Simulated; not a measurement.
**AlF2H2Si−: an energy map over angle F1–Al2–Si4 and dihedral F1–Al2–Si4–H5**

Aim: map the energy of AlF2H2Si, SMILES [F][Al]([F])[SiH2-], charge −1 over two coordinates, and find its wells, ridges and stiffness.

Method: RKS PBE0-D4/def2-SVPD; program: unnamed code.

## Step 1: The system as given

SMILES `[F][Al]([F])[SiH2-]`, 6 atoms, charge -1, spin multiplicity 1.

Atoms are counted from 1 here; the program's logs count them from 0.

Bond lengths: F1–Al2 1.741 Å, Al2–F3 1.740 Å, Al2–Si4 2.419 Å, Si4–H5 1.551 Å, Si4–H6 1.551 Å. Angles: F1–Al2–F3 105.2°, F1–Al2–Si4 126.7°, F3–Al2–Si4 126.8°, Al2–Si4–H5 91.5°, Al2–Si4–H6 91.5°, H5–Si4–H6 95.3°.

Geometry (Å):

| atom | x (Å) | y (Å) | z (Å) |
| --- | --- | --- | --- |
| F1 | 1.51374 | -0.20942 | 1.86362 |
| Al2 | 0.62874 | -0.54064 | 0.40170 |
| F3 | 0.96941 | -2.20623 | 0.03131 |
| Si4 | -0.41248 | 1.08380 | -1.05760 |
| H5 | -1.57507 | 0.10849 | -1.38011 |
| H6 | -1.12434 | 1.76400 | 0.14107 |

This geometry comes from a loose relaxation at PBE in a small basis, which is not shown.

## Step 2: The minimum at this level

Contents of input.yaml:

```yaml
crystal:
  periodic: [false, false, false]
  atoms:
    - { symbol: F, position_ang: [1.513735, -0.209424, 1.863615] }
    - { symbol: Al, position_ang: [0.628741, -0.540642, 0.401703] }
    - { symbol: F, position_ang: [0.969407, -2.206229, 0.031313] }
    - { symbol: Si, position_ang: [-0.412485, 1.083802, -1.057597] }
    - { symbol: H, position_ang: [-1.575067, 0.108491, -1.380109] }
    - { symbol: H, position_ang: [-1.12434, 1.764002, 0.141074] }
total_charge: -1
basis:
  gaussian: { orbitals: def2-SVPD }
hamiltonian:
  xc: pbe0
  dispersion: d4
output:
  forces: true
relax:
  f_tol: 0.003
  max_steps: 120
```

Started as:

```console
dft run input.yaml --threads 1 --pin off --max-ram 2560MiB --backend cpu --events-out ev --progress --plain --runs-dir out
```

Output:

```text
Warning: RAYON_NUM_THREADS=1 ignored (pool sized by the plan → 1); use --threads N
The last accepted step is kept in <dir> (removed where the run ends without a failure and the disk answers)
Engine: dft, x86_64-unknown-linux-gnu
Functional definition: PBE0
  parameter a = 0.25
  parameter kappa = 0.804
  parameter beta = 0.06672455060314922
  exchange = (1 - a)*pbe_x(kappa = kappa, mu = beta*pi^2/3) + a*exact_x
  correlation = pbe_c(beta = beta)
988 factors; their error is unknown
mean field evaluation 1: about -19924.4983 eV, gradient 1.6e1 eV
mean field evaluation 2: about -19923.7228 eV, gradient 2.1e1 eV
mean field evaluation 4: about -19925.7947 eV, gradient 1.3e0 eV
mean field evaluation 8: about -19925.9609 eV, gradient 1.9e-2 eV
mean field -19925.96086712 eV, -732.2655555653 hartree, gradient 1.6e-5 eV, S^2 0.000000; 0 other end points of the search recorded, 0 dependent functions left out
the calculation of the forces begins
reference -19925.96090482 eV, -732.2655569507 hartree; 24, 24 occupied and 86, 86 virtual orbitals, 988 factors
relax step   1: F+E_penalty+E_count = -19926.07509896 eV  Δ(F+E_penalty+E_count) = +0.000e0 eV  max|allowed force component| = 4.217e-1 eV/Å  Δτ_max = 0.0000 Å  (26 SCF iters, accepted)
these checks for a lower state are left out or cut short: starts, cluster_reference, orbital_swaps, neighbouring_geometries, increment
988 factors; their error is unknown
mean field evaluation 16: about -19925.7734 eV, gradient 6.7e0 eV
mean field -19925.96190843 eV, -732.2655938327 hartree, gradient 8.8e-6 eV, S^2 0.000000; 0 other end points of the search recorded, 0 dependent functions left out
the calculation of the forces begins
reference -19925.96194594 eV, -732.2655952112 hartree; 24, 24 occupied and 86, 86 virtual orbitals, 988 factors
relax step   2: F+E_penalty+E_count = -19926.07608095 eV  Δ(F+E_penalty+E_count) = -9.820e-4 eV  max|allowed force component| = 3.452e-1 eV/Å  Δτ_max = 0.0607 Å  (31 SCF iters, accepted)
these checks for a lower state are left out or cut short: starts, cluster_reference, orbital_swaps, neighbouring_geometries, increment
988 factors; their error is unknown
mean field -19925.96655074 eV, -732.2657644344 hartree, gradient 1.4e-5 eV, S^2 0.000000; 0 other end points of the search recorded, 0 dependent functions left out
the calculation of the forces begins
reference -19925.96658833 eV, -732.2657658160 hartree; 24, 24 occupied and 86, 86 virtual orbitals, 988 factors
relax step   3: F+E_penalty+E_count = -19926.08077231 eV  Δ(F+E_penalty+E_count) = -4.691e-3 eV  max|allowed force component| = 3.541e-1 eV/Å  Δτ_max = 0.0306 Å  (30 SCF iters, accepted)
these checks for a lower state are left out or cut short: starts, cluster_reference, orbital_swaps, neighbouring_geometries, increment
988 factors; their error is unknown
mean field evaluation 32: about -19925.9740 eV, gradient 1.1e-1 eV
mean field -19925.97398851 eV, -732.2660377676 hartree, gradient 1.4e-5 eV, S^2 0.000000; 0 other end points of the search recorded, 0 dependent functions left out
the calculation of the forces begins
reference -19925.97402607 eV, -732.2660391479 hartree; 24, 24 occupied and 86, 86 virtual orbitals, 988 factors
relax step   4: F+E_penalty+E_count = -19926.08867960 eV  Δ(F+E_penalty+E_count) = -7.907e-3 eV  max|allowed force component| = 2.687e-2 eV/Å  Δτ_max = 0.0197 Å  (31 SCF iters, accepted)
these checks for a lower state are left out or cut short: starts, cluster_reference, orbital_swaps, neighbouring_geometries, increment
988 factors; their error is unknown
mean field -19925.97404427 eV, -732.2660398167 hartree, gradient 1.3e-5 eV, S^2 0.000000; 0 other end points of the search recorded, 0 dependent functions left out
the calculation of the forces begins
reference -19925.97408182 eV, -732.2660411966 hartree; 24, 24 occupied and 86, 86 virtual orbitals, 988 factors
relax step   5: F+E_penalty+E_count = -19926.08876543 eV  Δ(F+E_penalty+E_count) = -8.583e-5 eV  max|allowed force component| = 7.111e-3 eV/Å  Δτ_max = 0.0019 Å  (32 SCF iters, accepted)
these checks for a lower state are left out or cut short: starts, cluster_reference, orbital_swaps, neighbouring_geometries, increment
988 factors; their error is unknown
mean field -19925.97406615 eV, -732.2660406209 hartree, gradient 1.4e-5 eV, S^2 0.000000; 0 other end points of the search recorded, 0 dependent functions left out
the calculation of the forces begins
reference -19925.97410371 eV, -732.2660420009 hartree; 24, 24 occupied and 86, 86 virtual orbitals, 988 factors
relax step   6: F+E_penalty+E_count = -19926.08878126 eV  Δ(F+E_penalty+E_count) = -1.582e-5 eV  max|allowed force component| = 6.013e-3 eV/Å  Δτ_max = 0.0012 Å  (23 SCF iters, accepted)
these checks for a lower state are left out or cut short: starts, cluster_reference, orbital_swaps, neighbouring_geometries, increment
988 factors; their error is unknown
mean field -19925.97412550 eV, -732.2660428019 hartree, gradient 1.3e-5 eV, S^2 0.000000; 0 other end points of the search recorded, 0 dependent functions left out
the calculation of the forces begins
reference -19925.97416308 eV, -732.2660441827 hartree; 24, 24 occupied and 86, 86 virtual orbitals, 988 factors
relax step   7: F+E_penalty+E_count = -19926.08880932 eV  Δ(F+E_penalty+E_count) = -2.806e-5 eV  max|allowed force component| = 4.631e-3 eV/Å  Δτ_max = 0.0042 Å  (31 SCF iters, accepted)
these checks for a lower state are left out or cut short: starts, cluster_reference, orbital_swaps, neighbouring_geometries, increment
988 factors; their error is unknown
mean field -19925.97411835 eV, -732.2660425389 hartree, gradient 1.8e-5 eV, S^2 0.000000; 0 other end points of the search recorded, 0 dependent functions left out
the calculation of the forces begins
reference -19925.97415594 eV, -732.2660439204 hartree; 24, 24 occupied and 86, 86 virtual orbitals, 988 factors
relax step   8: F+E_penalty+E_count = -19926.08878922 eV  Δ(F+E_penalty+E_count) = +2.010e-5 eV  max|allowed force component| = 2.240e-2 eV/Å  Δτ_max = 0.0015 Å  (23 SCF iters, rejected (line search))
these checks for a lower state are left out or cut short: starts, cluster_reference, orbital_swaps, neighbouring_geometries, increment
988 factors; their error is unknown
mean field evaluation 64: about -19925.9741 eV, gradient 7.7e-2 eV
mean field -19925.97413090 eV, -732.2660430001 hartree, gradient 6.6e-5 eV, S^2 0.000000; 0 other end points of the search recorded, 0 dependent functions left out
the calculation of the forces begins
reference -19925.97416848 eV, -732.2660443812 hartree; 24, 24 occupied and 86, 86 virtual orbitals, 988 factors
relax step   9: F+E_penalty+E_count = -19926.08881116 eV  Δ(F+E_penalty+E_count) = -1.840e-6 eV  max|allowed force component| = 3.116e-4 eV/Å  Δτ_max = 0.0006 Å  (20 SCF iters, accepted)
988 factors; their error is unknown
mean field -19925.97413090 eV, -732.2660430001 hartree, gradient 6.6e-5 eV, S^2 0.000000; 1 other end points of the search recorded, 0 dependent functions left out
the calculation of the forces begins
reference -19925.97416848 eV, -732.2660443812 hartree; 24, 24 occupied and 86, 86 virtual orbitals, 988 factors
Total energy: -19926.08884874 eV, -732.2702588029 hartree
Atom 0 at     1.494830    -0.216939     1.845622 Å, force    -0.000001    -0.000222     0.000086 eV/Å
Atom 1 at     0.636465    -0.531227     0.389746 Å, force     0.000233     0.000277    -0.000312 eV/Å
Atom 2 at     0.959410    -2.183132     0.040358 Å, force    -0.000027     0.000037     0.000203 eV/Å
Atom 3 at    -0.415969     1.078433    -1.051226 Å, force    -0.000057    -0.000239     0.000175 eV/Å
Atom 4 at    -1.562139     0.101306    -1.369739 Å, force    -0.000117     0.000021    -0.000191 eV/Å
Atom 5 at    -1.112607     1.751559     0.145238 Å, force    -0.000031     0.000127     0.000038 eV/Å
Dipole moment:     0.236617    -0.379097     0.342703 e Å
```

Wall time 12 s (1 thread of AMD EPYC 9R45 (Zen 5), shared host); peak memory 0.23 GiB.

Relaxation path:

| step | energy from step 1 (eV) | largest force component (eV/Å) |
| --- | --- | --- |
| 1 | 0.0000 | 0.4217 |
| 2 | -0.0010 | 0.3452 |
| 3 | -0.0057 | 0.3541 |
| 4 | -0.0136 | 0.0269 |
| 5 | -0.0137 | 0.0071 |
| 6 | -0.0137 | 0.0060 |
| 7 | -0.0137 | 0.0046 |
| 8 | -0.0137 | 0.0224 |
| 9 | -0.0137 | 0.0003 |

Close pairs (by a distance rule), those that changed most:

| bond | before (Å) | after (Å) | change (Å) |
| --- | --- | --- | --- |
| F1–Al2 | 1.741 | 1.719 | -0.022 |
| Al2–F3 | 1.740 | 1.719 | -0.021 |
| Al2–Si4 | 2.419 | 2.403 | -0.016 |
| Si4–H5 | 1.551 | 1.539 | -0.012 |
| Si4–H6 | 1.551 | 1.539 | -0.012 |

## Step 3: Plan of the scan

The axes are (1) angle F1–Al2–Si4: 15 values from 102.2 to 152.2 °; (2) dihedral F1–Al2–Si4–H5: 15 values from −180 to 156 °, periodic.

Nothing else is relaxed (all other coordinates rigid). Energies count from the relaxed molecule at the same level. Points are written as (first, second).

Of the runs on the grid, 3 are shown in the steps below; the others differ only in the two coordinates.

(Part 1 of 2 ends here.)
